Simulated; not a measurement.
# NiPt5: further runs on a relaxed guess, part 3 of 3

Aim: for this structure of NiPt5, compute bands, density of states and charges, tighten the relaxation and test it by its phonons.

DFT PBE, scalar-relativistic, plane waves, PAW. Earlier steps stand in the parts before.

**4. Relaxing to 0.001 eV/Å, on the response runs' mesh and smearing**

The input, input.yaml:

```yaml
crystal:
  lattice:
    - [2.7721974588, 0.0, 0.0]
    - [-1.3860987294, 2.4007934236, 0.0]
    - [0.0, 0.0, 13.5152977452]
  atoms:
    - { symbol: Ni, position: [0.0, 0.0, 0.0], spin: 0.95 }
    - { symbol: Pt, position: [0.3333333333, 0.6666666667, 0.8481358912], spin: 0.3 }
    - { symbol: Pt, position: [0.6666666667, 0.3333333333, 0.1518641088], spin: 0.3 }
    - { symbol: Pt, position: [0.6666666667, 0.3333333333, 0.6733664323], spin: 0.12 }
    - { symbol: Pt, position: [0.0, 0.0, 0.5] }
    - { symbol: Pt, position: [0.3333333333, 0.6666666667, 0.3266335677], spin: 0.12 }
basis:
  ecutwfc: 420
kpoints:
  mp_grid: { grid: [18, 18, 4] }
hamiltonian:
  xc: pbe
scf:
  occupations: { method: gaussian, width: 0.2 }
output:
  forces: true
  stress: true
  eigenvalues: true
  populations: true
magnetization:
  spin_polarized: true
relax:
  adjacent_minimum: "off"
  f_tol: 0.001
  max_steps: 60
  cell: { stress_tol: 0.01 }
```

Run with:

```console
dft run input.yaml --threads 4 --pin off --max-ram 8192MiB --backend cpu --events-out ev --progress --plain --runs-dir out
```

The log of the run:

```text
Warning: RAYON_NUM_THREADS=4 ignored (pool sized by the plan → 4); use --threads N
Engine: dft, x86_64-unknown-linux-gnu
Pseudopotentials: kind: paw
Pseudopotential: Ni, paw, valence charge 18, recommended cutoff 420 eV (normal), Ni.paw
Pseudopotential: Pt, paw, valence charge 18, recommended cutoff 420 eV (normal), Pt.paw
Functional definition: PBE
  parameter kappa = 0.804
  parameter beta = 0.06672455060314922
  exchange = pbe_x(kappa = kappa, mu = beta*pi^2/3)
  correlation = pbe_c(beta = beta)
Crystal: 6 atoms, lattice volume = 89.951 Å³
Basis set: ecut = 420 eV, 1737 PW (Γ), exchange–correlation on 40×40×192 points (8 copies of the dense FFT grid, shifted against one another)
Bands: 66, of which v1, the nominal top of the filled ones, is band 54 counted from 1 (53 counted from 0)
Symmetry: 12 space group operations
Space group: P-3m1 (ITA 164), of the structure as read, at distance tolerance 4.5e-5 Å
Magnetic group: BNS 164.85 (UNI 1315), of the structure as read, at distance tolerance 4.5e-5 Å
k-points: 138 of 1296
Non-local potential: Ni, projectors of the file, l = 0: 3, l = 1: 2, l = 2: 3, l = 3: 1
Non-local potential: Pt, projectors of the file, l = 0: 3, l = 1: 2, l = 2: 2, l = 3: 1
PAW form: soft (Blöchl's): semilocal exchange-correlation on the pseudo side does not see the compensation charge
PAW one-centre angular grid: Ni, 590 points (default); XC on 64 Gauss nodes
PAW one-centre angular grid: Pt, 590 points (default); XC on 64 Gauss nodes
Initial density: superposition of atomic densities (chi_scale 0.1, normalization cell)
Starting moments: Σ|m| = 1.79 μB on 5 of 6 sites
Initial wavefunctions: pseudopotential atomic-orbital guess
Functional: x = pbe(κ = 0.804, μ = 0.2195149727645171), c = pbe(β = 0.06672455060314922)
SCF iter   1: F=—  HF=-68454.762594 eV  |F-HF|=—  |Δ(HF+E_count)|=         —  Δρ=5.27e-2 (↑4.72e-2 ↓5.27e-2)  dr2=2.85e1  dr2_m=3.33e-2  M=1.397 μB ∫|m|=1.450 μB  β_m=0.30  ethr=3.10e-3  ⟨swp⟩=5.3  Hψ=56138  notcnv=0  defer=142
Mixer restart at iter 1: flushing history
preconditioner: auto → Kerker (q_TF=auto, 2.813 Å⁻¹)  [metal: Δε(μ)=0.000 eV  Ē_g=8.898 eV  σ=0.200 eV  W_gap=0.00  n_scr=42 (ndim 8)  ℏωp=30.3 eV  f_vac=0.000  D(μ)=10.00/eV (n_scr^D=108)]
spin=Collinear: Kerker preconditioning applied to the charge; magnetization (m = ρ↑ − ρ↓) channel mixes plain (no charge-response kernel on spin).
SCF iter   2: F=—  HF=-68454.822967 eV  |F-HF|=—  |Δ(HF+E_count)|=   6.04e-2  Δρ=3.22e-2 (↑2.84e-2 ↓3.22e-2)  dr2=8.30e0  dr2_m=1.70e-2  M=1.428 μB ∫|m|=1.489 μB  β_m=0.46  ethr=3.10e-3  ⟨swp⟩=2.7  Hψ=32254  notcnv=0  defer=1115
SCF iter   3: F=—  HF=-68455.120885 eV  |F-HF|=—  |Δ(HF+E_count)|=   2.98e-1  Δρ=2.59e-2 (↑1.48e-2 ↓2.59e-2)  dr2=6.09e0  dr2_m=4.18e-2  M=1.297 μB ∫|m|=1.387 μB  β_m=0.54  ethr=3.10e-3  ⟨swp⟩=2.2  Hψ=28410  notcnv=0  defer=1122
SCF iter   4: F=—  HF=-68455.011605 eV  |F-HF|=—  |Δ(HF+E_count)|=   1.09e-1  Δρ=1.40e-2 (↑1.40e-2 ↓1.03e-2)  dr2=1.10e0  dr2_m=5.36e-3  M=1.278 μB ∫|m|=1.384 μB  β_m=0.52  ethr=3.10e-3  ⟨swp⟩=2.3  Hψ=24667  notcnv=0  defer=1116
SCF iter   5: F=—  HF=-68455.050491 eV  |F-HF|=—  |Δ(HF+E_count)|=   3.89e-2  Δρ=1.24e-2 (↑6.63e-3 ↓1.24e-2)  dr2=1.57e0  dr2_m=8.44e-3  M=1.246 μB ∫|m|=1.351 μB  β_m=0.46  ethr=1.02e-3  ⟨swp⟩=2.0  Hψ=35711  notcnv=0  defer=1111
SCF iter   6: F=—  HF=-68454.985320 eV  |F-HF|=—  |Δ(HF+E_count)|=   6.52e-2  Δρ=6.74e-3 (↑2.78e-3 ↓6.74e-3)  dr2=5.04e-2  dr2_m=4.14e-3  M=1.298 μB ∫|m|=1.394 μB  β_m=0.73  ethr=1.02e-3  ⟨swp⟩=1.8  Hψ=19958  notcnv=0  defer=1109
SCF iter   7: F=—  HF=-68455.020715 eV  |F-HF|=—  |Δ(HF+E_count)|=         —  Δρ=7.79e-3 (↑4.86e-3 ↓7.79e-3)  dr2=1.12e-2  dr2_m=3.24e-2  M=1.433 μB ∫|m|=1.533 μB  β_m=0.73  ethr=4.67e-5  ⟨swp⟩=2.0  Hψ=25450  notcnv=0  defer=1104
SCF iter   8: F=—  HF=-68455.019801 eV  |F-HF|=—  |Δ(HF+E_count)|=   9.14e-4  Δρ=2.44e-3 (↑2.44e-3 ↓1.42e-3)  dr2=3.22e-2  dr2_m=3.37e-4  M=1.412 μB ∫|m|=1.519 μB  β_m=0.82  ethr=1.03e-5  ⟨swp⟩=2.0  Hψ=26529  notcnv=0  defer=1108
SCF iter   9: F=—  HF=-68455.019863 eV  |F-HF|=—  |Δ(HF+E_count)|=   6.24e-5  Δρ=1.83e-3 (↑1.83e-3 ↓3.49e-4)  dr2=5.36e-3  dr2_m=7.54e-4  M=1.432 μB ∫|m|=1.541 μB  β_m=0.83  ethr=1.03e-5  ⟨swp⟩=1.0  Hψ=18916  notcnv=0  defer=1108
SCF iter  10: F=—  HF=-68455.019706 eV  |F-HF|=—  |Δ(HF+E_count)|=   1.57e-4  Δρ=8.67e-4 (↑8.67e-4 ↓7.36e-4)  dr2=1.19e-5  dr2_m=5.27e-4  M=1.453 μB ∫|m|=1.564 μB  β_m=0.92  ethr=4.96e-6  ⟨swp⟩=1.2  Hψ=18316  notcnv=0  defer=1108
SCF iter  11: F=—  HF=-68455.019689 eV  |F-HF|=—  |Δ(HF+E_count)|=   1.73e-5  Δρ=2.80e-4 (↑6.19e-5 ↓2.80e-4)  dr2=1.08e-4  dr2_m=2.11e-5  M=1.464 μB ∫|m|=1.578 μB  β_m=0.96  ethr=1.10e-8  ⟨swp⟩=2.1  Hψ=33753  notcnv=0  defer=1108
SCF iter  12: F=—  HF=-68455.019689 eV  |F-HF|=—  |Δ(HF+E_count)|=   3.67e-7  Δρ=6.53e-5 (↑3.79e-5 ↓6.53e-5)  dr2=1.67e-5  dr2_m=1.65e-6  M=1.464 μB ∫|m|=1.578 μB  β_m=0.83  ethr=1.10e-8  ⟨swp⟩=2.0  Hψ=27257  notcnv=0  defer=1108
SCF iter  13: F=—  HF=-68455.019689 eV  |F-HF|=—  |Δ(HF+E_count)|=   4.10e-7  Δρ=6.21e-5 (↑1.49e-5 ↓6.21e-5)  dr2=6.98e-6  dr2_m=1.10e-6  M=1.464 μB ∫|m|=1.578 μB  β_m=0.92  ethr=1.10e-8  ⟨swp⟩=1.1  Hψ=18297  notcnv=0  defer=1108
SCF iter  14: F=—  HF=-68455.019689 eV  |F-HF|=—  |Δ(HF+E_count)|=   8.93e-8  Δρ=3.53e-5 (↑7.42e-6 ↓3.53e-5)  dr2=1.33e-6  dr2_m=3.63e-7  M=1.464 μB ∫|m|=1.579 μB  β_m=0.89  ethr=6.47e-9  ⟨swp⟩=1.0  Hψ=18216  notcnv=0  defer=1108
SCF iter  15: F=—  HF=-68455.019689 eV  |F-HF|=—  |Δ(HF+E_count)|=   4.53e-8  Δρ=5.45e-6 (↑2.91e-6 ↓5.45e-6)  dr2=9.15e-8  dr2_m=3.26e-9  M=1.465 μB ∫|m|=1.579 μB  β_m=0.78  ethr=1.23e-9  ⟨swp⟩=1.9  Hψ=19463  notcnv=0  defer=1108
SCF iter  16: F=—  HF=-68455.019689 eV  |F-HF|=—  |Δ(HF+E_count)|=   3.23e-9  Δρ=1.01e-5 (↑2.51e-6 ↓1.01e-5)  dr2=1.98e-7  dr2_m=1.50e-8  M=1.465 μB ∫|m|=1.579 μB  β_m=0.89  ethr=8.47e-11  ⟨swp⟩=1.0  Hψ=18226  notcnv=0  defer=1108
SCF iter  17: F=-68455.019689 eV  HF=-68455.019689 eV  |F-HF|=6.26e-9  |Δ(HF+E_count)|=   4.51e-9  Δρ=1.29e-6 (↑2.52e-7 ↓1.29e-6)  dr2=6.45e-9  dr2_m=2.69e-10  M=1.465 μB ∫|m|=1.579 μB  ethr=8.47e-11  ⟨swp⟩=8.5  Hψ=60715  notcnv=0
SCF 1 converged in 17 iterations: F = -68455.019689 eV  dr2 = 6.45e-9
relax step   1: F+E_penalty+E_count = -68455.01968868 eV  Δ(F+E_penalty+E_count) = +0.000e0 eV  max|allowed force component| = 2.875e-2 eV/Å  Δτ_max = 0.0000 Å  P = +0.115 GPa  Ω = 89.951 Å³  (17 SCF iters, dr2 threshold 1.00e-7 eV, accepted)
[... 22 lines left out ...]
relax step   2: F+E_penalty+E_count = -68455.01992665 eV  Δ(F+E_penalty+E_count) = -2.380e-4 eV  max|allowed force component| = 1.010e-2 eV/Å  Δτ_max = 0.0052 Å  P = +0.020 GPa  Ω = 89.981 Å³  energy of the carried Pulay correction = -1.349e-5 eV  (15 SCF iters, dr2 threshold 1.24e-7 eV, accepted)
[... 19 lines left out ...]
relax step   3: F+E_penalty+E_count = -68455.01993959 eV  Δ(F+E_penalty+E_count) = -1.294e-5 eV  max|allowed force component| = 3.949e-3 eV/Å  Δτ_max = 0.0019 Å  P = -0.043 GPa  Ω = 90.005 Å³  energy of the carried Pulay correction = -2.417e-5 eV  (15 SCF iters, dr2 threshold 1.19e-8 eV, accepted)
[... 18 lines left out ...]
relax step   4: F+E_penalty+E_count = -68455.01995235 eV  Δ(F+E_penalty+E_count) = -1.276e-5 eV  max|allowed force component| = 2.669e-4 eV/Å  Δτ_max = 0.0003 Å  P = +0.013 GPa  Ω = 89.984 Å³  energy of the carried Pulay correction = -1.487e-5 eV  (14 SCF iters, dr2 threshold 5.61e-9 eV, accepted)
[... 20 lines left out ...]
relax step   5: F+E_penalty+E_count = -68455.01994983 eV  Δ(F+E_penalty+E_count) = +2.518e-6 eV  max|allowed force component| = 3.999e-4 eV/Å  Δτ_max = 0.0001 Å  P = -0.002 GPa  Ω = 89.990 Å³  energy of the carried Pulay correction = -1.757e-5 eV  (16 SCF iters, dr2 threshold 5.52e-10 eV, accepted)
[... 19 lines left out ...]
relax step   6: F+E_penalty+E_count = -68455.01996632 eV  Δ(F+E_penalty+E_count) = -1.648e-5 eV  max|allowed force component| = 4.052e-4 eV/Å  Δτ_max = 0.0000 Å  P = -0.003 GPa  Ω = 89.990 Å³  stress off target by 9.09e-3 GPa  SCF on the basis re-selected at this cell (its energy is not comparable with the rows above)  (14 SCF iters)
basis re-selected at this cell: Δ(F+E_penalty+E_count) = -1.648e-5 eV, ΔP = -0.000 GPa vs the last step (what re-selecting the basis moved, of the pressure what is left beyond the Pulay correction that the steps carried, after the strain that the cell walked since its last selection, with what the two solves' SCF thresholds leave and, on support functions, any second-order correction that the steps lacked; it is no measure of the basis error at this ecutwfc). This SCF's stress stands 9.09e-3 GPa from its target on what of the cell is left free (relax.cell.stress_tol is 1.00e-2 GPa) and its largest allowed force component is 4.05e-4 eV/Å (relax.f_tol is 1.00e-3 eV/Å): within both
SCF converged after 14 iterations
Magnetization: 1.4670 μB (54.7335 up, 53.2665 down)
Absolute magnetization: 1.5822 μB (∫|ρ↑−ρ↓|, with the PAW one-centre terms)
Spin contamination: 0.1421 ħ² per cell (⟨S²⟩ above its minimum at these occupations)
Per-site moments (μB) at R_I (Å): [(0.8243551522215204, 1.0744976053800712), (0.23124935080261674, 1.0744976053800712), (0.23124935080261683, 1.0744976053800712), (0.08745372046831812, 1.144474372146816), (0.04158702784979355, 1.144474372146816), (0.08745372046831787, 1.144474372146816)]
Free energy (F): -68455.019966 eV
Harris-Foulkes:  -68455.019966 eV  (|F-HF|=0.00e0)
Internal energy: -68454.819447 eV  (E = F + TS)
E sigma→0 (E₀):  -68454.919707 eV
Entropy (-TS):   -0.200519 eV (-33.420 meV/atom)
Fermi energy:    21.539737 eV
--- Per-component energies (eV) ---
  E_band       = -1016.905574
  E_kinetic    = 3466.569781
  E_local      = -11564.530270  (includes V_loc(G=0)·N_el)
  E_nonlocal   = 1637.159765
  E_hartree    = 4518.263599
  E_xc         = -1392.443785
  E_vxc        = -1621.851956  (∫ρ·V_xc dr)
  E_paw        = -48901.399491  (= ΣΔE_a)
  E_vpaw       = -1970.781567  (= ΣTr[D̂ρ^β])
  E_aug_tail   = 0.001497  (compensation charges beyond the density's cutoff)
  E_ewald      = -16218.440542
  E_smearing   = -0.200519  (= −TS)
  E_closure    = 0.000000  (closes the sum)
  Σ components = -68455.019966   (vs F -68455.019966, Δ=0.00e0)
--- Forces (eV/Å), atoms counted from 1 ---
  atom   1  Ni     0.00000000     0.00000000     0.00000000
  atom   2  Pt     0.00000000     0.00000000     0.00040516
  atom   3  Pt    -0.00000000    -0.00000000    -0.00040516
  atom   4  Pt     0.00000000     0.00000000     0.00009746
  atom   5  Pt     0.00000000     0.00000000     0.00000000
  atom   6  Pt     0.00000000    -0.00000000    -0.00009746
  max |Σ_I F_I| component: 2.31e-18 eV/Å
--- Stress (GPa, compression-positive) ---
        0.000671       0.000000      -0.000000
        0.000000       0.000671      -0.000000
       -0.000000      -0.000000      -0.009086
  P = ⅓ Tr σ = -0.0026 GPa (-0.026 kbar)
--- Band table (eV; the first three rows and the last of 276) ---
  k-point 0 ↑: bands = ["-82.0154", "-76.9788", "-76.9787", "-76.8372", "-76.8249", "-76.8190", "-42.5649", "-42.2967", "-42.2967", "-31.2497", "-31.2384", "-31.1126", "-31.0421", "-31.0421", "-31.0420", "-31.0420", "-30.9724", "-30.9200", "-30.9200", "-30.9026", "-30.9026", "-30.8842", "-30.8842", "-30.8645", "11.7851", "12.6260", "12.9515", "14.1520", "14.3590", "15.6152", "17.4104", "17.5893", "17.8420", "17.8420", "18.0039", "18.0039", "18.0246", "18.0246", "18.1531", "18.1531", "18.1989", "18.1989", "18.2711", "18.6011", "19.0203", "19.0203", "19.3435", "19.9415", "19.9415", "19.9754", "19.9754", "20.1550", "20.1550", "20.6866", "20.6866", "20.7214", "20.7214", "21.3689", "21.4113", "21.4113", "27.1379", "31.4658", "31.8582", "36.1501", "36.3672", "36.4757"]
[... 3 lines left out ...]
--- Relaxed structure (5 steps of the walk, 5 accepted, 1 SCFs on fresh bases) ---
  F+E_penalty+E_count = -68455.01996632 eV   max|allowed force component| = 4.052e-4 eV/Å   (the final SCF, on the basis selected at the relaxed cell)
  cell:  # Å, volume = 89.9902 Å³
    - [2.7744833264165236, -1.3981417302628395e-32, -3.940731287643767e-20]
    - [-1.3872416632082618, 2.4027730430530623, 1.970365643820315e-20]
    - [-1.9212252185558014e-19, -9.527415249660942e-32, 13.498961994359957]
  atoms:
    - { symbol: Ni, position: [5.53588105603117e-34, 1.2464826697676643e-34, -2.674012300544303e-21] }
    - { symbol: Pt, position: [0.3333333333333333, 0.6666666666666666, 0.847833477722525] }
    - { symbol: Pt, position: [0.6666666666666666, 0.3333333333333333, 0.15216652227747499] }
    - { symbol: Pt, position: [0.6666666666666666, 0.3333333333333333, 0.673155190229381] }
    - { symbol: Pt, position: [-9.027796614315168e-35, 1.3551146789764893e-34, 0.5] }
    - { symbol: Pt, position: [0.3333333333333333, 0.6666666666666666, 0.3268448097706191] }
--- Löwdin populations: 6 sites ---
  site symbol       q [e]    m [muB]
     0     Ni     17.6067     0.8046
     1     Pt     17.9216     0.2462
     2     Pt     17.9216     0.2462
     3     Pt     17.8759     0.0846
     4     Pt     17.8559     0.0401
     5     Pt     17.8759     0.0846
  spilling = 0.008725 (of n_electrons = 108.000000)
```

Wall time 4.7 min (4 threads of Intel Xeon Platinum 8259CL at 2.50GHz (Skylake/Cascade Lake), shared host); peak memory 1.4 GiB.

Step by step:

| step | energy from step 1 (eV/cell) | largest force component (eV/Å) | pressure (GPa) | volume (Å³) |
| --- | --- | --- | --- | --- |
| 1 | 0.0000 | 0.0288 | 0.12 | 89.95 |
| 2 | -0.0002 | 0.0101 | 0.02 | 89.98 |
| 3 | -0.0003 | 0.0039 | -0.04 | 90.01 |
| 4 | -0.0003 | 0.0003 | 0.01 | 89.98 |
| 5 | -0.0003 | 0.0004 | 0.00 | 89.99 |
| 6 | -0.0003 | 0.0004 | 0.00 | 89.99 |

Step 1 is the start. Step 6 repeats the geometry before it on a plane-wave basis chosen anew for that cell, so its energy need not be comparable with the rows above.

|  | before | after | change |
| --- | --- | --- | --- |
| a (Å) | 2.772 | 2.774 | +0.1 % |
| b (Å) | 2.772 | 2.774 | +0.1 % |
| c (Å) | 13.515 | 13.499 | -0.1 % |
| volume (Å³/atom) | 14.99 | 15.00 | 0.0 % |
| shortest distance (Å) | 2.603 | 2.605 | +0.1 % |
| space group (0.01 Å) | P-3m1 | P-3m1 | same |

Forces and stress were held to the start's 12 operations: a distortion of lower symmetry was not tested.

Site by site:

| atom | moment in the atom's sphere (μB) | Löwdin electrons |
| --- | --- | --- |
| Ni1 | 0.82 | 17.61 |
| Pt2 | 0.23 | 17.92 |
| Pt3 | 0.23 | 17.92 |
| Pt4 | 0.09 | 17.88 |
| Pt5 | 0.04 | 17.86 |
| Pt6 | 0.09 | 17.88 |

The Löwdin counts miss 0.94 of the 108 electrons, which the atomic orbitals do not span, so they are no charges.

**5. Linear response at Γ**

The input, input.yaml:

```yaml
crystal:
  lattice:
    - [2.7744833264, 0.0, 0.0]
    - [-1.3872416632, 2.4027730431, 0.0]
    - [0.0, 0.0, 13.4989619944]
  atoms:
    - { symbol: Ni, position: [0.0, 0.0, 0.0], spin: 0.91 }
    - { symbol: Pt, position: [0.3333333333, 0.6666666667, 0.8478334777], spin: 0.25 }
    - { symbol: Pt, position: [0.6666666667, 0.3333333333, 0.1521665223], spin: 0.25 }
    - { symbol: Pt, position: [0.6666666667, 0.3333333333, 0.6731551902] }
    - { symbol: Pt, position: [0.0, 0.0, 0.5] }
    - { symbol: Pt, position: [0.3333333333, 0.6666666667, 0.3268448098] }
basis:
  ecutwfc: 420
kpoints:
  mp_grid: { grid: [18, 18, 4] }
hamiltonian:
  xc: pbe
scf:
  occupations: { method: gaussian, width: 0.2 }
output:
  eigenvalues: true
  populations: true
magnetization:
  spin_polarized: true
phonons:
  method: dfpt
  eigenvectors: true
```

Run with:

```console
dft run input.yaml --threads 4 --pin off --max-ram 8192MiB --backend cpu --events-out ev --progress --plain --runs-dir out
```

The log of the run:

```text
Warning: RAYON_NUM_THREADS=4 ignored (pool sized by the plan → 4); use --threads N
[... 9 set-up lines as earlier in the session ...]
Crystal: 6 atoms, lattice volume = 89.990 Å³
Basis set: ecut = 420 eV, 1737 PW (Γ), exchange–correlation on 40×40×192 points (8 copies of the dense FFT grid, shifted against one another)
Bands: 66, of which v1, the nominal top of the filled ones, is band 54 counted from 1 (53 counted from 0)
[... 2 set-up lines as earlier in the session ...]
Magnetic group: BNS 164.85 (UNI 1315), of the structure as read, at distance tolerance 4.5e-5 Å
k-points: 138 of 1296
[... 6 set-up lines as earlier in the session ...]
Starting moments: Σ|m| = 1.41 μB on 3 of 6 sites
[... 2 set-up lines as earlier in the session ...]
SCF 1 converged in 19 iterations: F = -68455.019966 eV  dr2 = 1.64e-9
a single point of the input's cell can leave the moments in the input for a lower state (scf.lower_state_search): this run first made a single point of its cell. This run's own SCFs start from the density of the state that the single point found, with the moments in the input. The single point stayed on the moments in the input.
k-points: 353 of 1296 (irreducible under 2 space group operations, time reversal used)
[... 1 set-up line as earlier in the session ...]
Stability of the state it starts from, as read at its close in the collinear treatment: not read negative (Ritz values of 1 − χ₀K, real part plus size of imaginary part, from 0.36 to 0.38, by its mixing steps under the symmetry group of the SCF that read it); its run was given moments
Starting moments: Σ|m| = 1.41 μB on 3 of 6 sites; this step starts from the density that it was given
iter 1 solved again at ethr=1.93e-7 eV; its pass at ethr=3.10e-3 eV (dr2=2.09e-4 eV) is discarded
SCF iter   1: F=—  HF=-68455.019975 eV  |F-HF|=—  |Δ(HF+E_count)|=         —  Δρ=6.09e-7 (↑4.36e-7 ↓6.09e-7)  dr2=4.12e-10  dr2_m=3.06e-11  M=1.467 μB ∫|m|=1.582 μB  β_m=0.65  ethr=1.93e-7  ⟨swp⟩=3.0  Hψ=273672  notcnv=0
eigensolver tolerance schedule: the retry pair's looser diagonalisation over-reported the residual by 506918.14 of it (diagonalisation noise at an unbounded share of the residual, at the tolerance the schedule requests for it); recorded, not acted on — ethr = c·dr2/N_el stays at c = 1.0e-1
preconditioner: auto → Kerker (q_TF=auto, 2.342 Å⁻¹)  [metal: Δε(μ)=0.000 eV  Ē_g=8.983 eV  σ=0.200 eV  W_gap=0.00  n_scr=10 (ndim 8)  ℏωp=30.3 eV  f_vac=0.000  D(μ)=10.03/eV (n_scr^D=108)]
spin=Collinear: Kerker preconditioning applied to the charge; magnetization (m = ρ↑ − ρ↓) channel mixes plain (no charge-response kernel on spin).
SCF iter   2: F=—  HF=-68455.019966 eV  |F-HF|=—  |Δ(HF+E_count)|=   8.22e-6  Δρ=8.73e-7 (↑7.19e-7 ↓8.73e-7)  dr2=1.36e-9  dr2_m=1.49e-11  M=1.467 μB ∫|m|=1.582 μB  β_m=0.30  ethr=1.00e-12  ⟨swp⟩=3.3  Hψ=125118  notcnv=0
SCF iter   3: F=—  HF=-68455.019966 eV  |F-HF|=—  |Δ(HF+E_count)|=  3.49e-10  Δρ=3.03e-7 (↑2.80e-7 ↓3.03e-7)  dr2=1.45e-10  dr2_m=7.29e-12  M=1.467 μB ∫|m|=1.582 μB  β_m=0.65  ethr=1.00e-12  ⟨swp⟩=2.0  Hψ=80193  notcnv=0
SCF iter   4: F=—  HF=-68455.019966 eV  |F-HF|=—  |Δ(HF+E_count)|=  4.37e-11  Δρ=1.46e-7 (↑7.96e-8 ↓1.46e-7)  dr2=8.98e-11  dr2_m=2.69e-12  M=1.467 μB ∫|m|=1.582 μB  β_m=0.65  ethr=1.00e-12  ⟨swp⟩=1.7  Hψ=47423  notcnv=0
SCF iter   5: F=—  HF=-68455.019966 eV  |F-HF|=—  |Δ(HF+E_count)|=  1.46e-11  Δρ=1.03e-7 (↑1.03e-7 ↓8.09e-8)  dr2=3.48e-11  dr2_m=2.29e-12  M=1.467 μB ∫|m|=1.582 μB  β_m=0.68  ethr=1.00e-12  ⟨swp⟩=1.0  Hψ=46596  notcnv=0
SCF iter   6: F=—  HF=-68455.019966 eV  |F-HF|=—  |Δ(HF+E_count)|=  1.46e-11  Δρ=4.95e-8 (↑3.37e-8 ↓4.95e-8)  dr2=5.46e-12  dr2_m=7.05e-13  M=1.467 μB ∫|m|=1.582 μB  β_m=0.74  ethr=1.00e-12  ⟨swp⟩=1.0  Hψ=46596  notcnv=0
SCF iter   7: F=—  HF=-68455.019966 eV  |F-HF|=—  |Δ(HF+E_count)|=    0.00e0  Δρ=3.67e-8 (↑3.18e-8 ↓3.67e-8)  dr2=1.52e-12  dr2_m=2.21e-13  M=1.467 μB ∫|m|=1.582 μB  β_m=0.87  ethr=1.00e-12  ⟨swp⟩=1.0  Hψ=46596  notcnv=0
SCF iter   8: F=—  HF=-68455.019966 eV  |F-HF|=—  |Δ(HF+E_count)|=  1.46e-11  Δρ=6.55e-8 (↑1.99e-8 ↓6.55e-8)  dr2=1.68e-11  dr2_m=8.35e-13  M=1.467 μB ∫|m|=1.582 μB  β_m=0.86  ethr=1.00e-12  ⟨swp⟩=1.0  Hψ=46596  notcnv=0
SCF iter   9: F=-68455.019966 eV  HF=-68455.019966 eV  |F-HF|=1.46e-11  |Δ(HF+E_count)|=  1.46e-11  Δρ=2.08e-8 (↑1.59e-8 ↓2.08e-8)  dr2=1.39e-12  dr2_m=9.85e-14  M=1.467 μB ∫|m|=1.582 μB  ethr=1.00e-12  ⟨swp⟩=2.3  Hψ=136723  notcnv=0
SCF 2 converged in 9 iterations: F = -68455.019966 eV  dr2 = 1.39e-12
DFPT response loops at Γ: preconditioner auto → Kerker (q_TF=auto, 2.813 Å⁻¹) (partly filled bands, converged f_vac=0.000); β = 1.00, the filter's whole step (`scf.mixing.beta` (0.30) is not read by the response loops under this deck's `scf.mixing.preconditioner`; to damp them name `kerker` or `kerker_dos`, under which they read `scf.mixing.beta`, and type it under 1.00, their step now; both keys bind the ground state too); Broyden in place of MSR1
the response loops of the zone centre start from zero, take more passes and end by a threshold: the memory limit or budget leaves too little room for the subspace of the ground state's own states beside the solves, or none could be made (phonons.method)
```

Wall time 34 min (4 threads of Intel Xeon Platinum 8259CL at 2.50GHz (Skylake/Cascade Lake), shared host).

It was stopped at the time limit.

**6. Outcome**

This closing draws on all 3 parts.

```
                 quantity                          value
                      gap                   none (metal)
states at the Fermi level           9.03 per eV per cell
            Bader charges  Ni +0.37, Pt -0.17 to +0.00 e
```

Bands cross the Fermi level: a metal at this level of theory. Of the projected weight within 0.25 eV of the Fermi level, the largest part is Pt 5d (76 %). Bader charges reach 0.4 e, so charge transfer in this metal is small. Spin-orbit coupling is left out, which matters for the bands of Pt. Other magnetic orders were not searched.
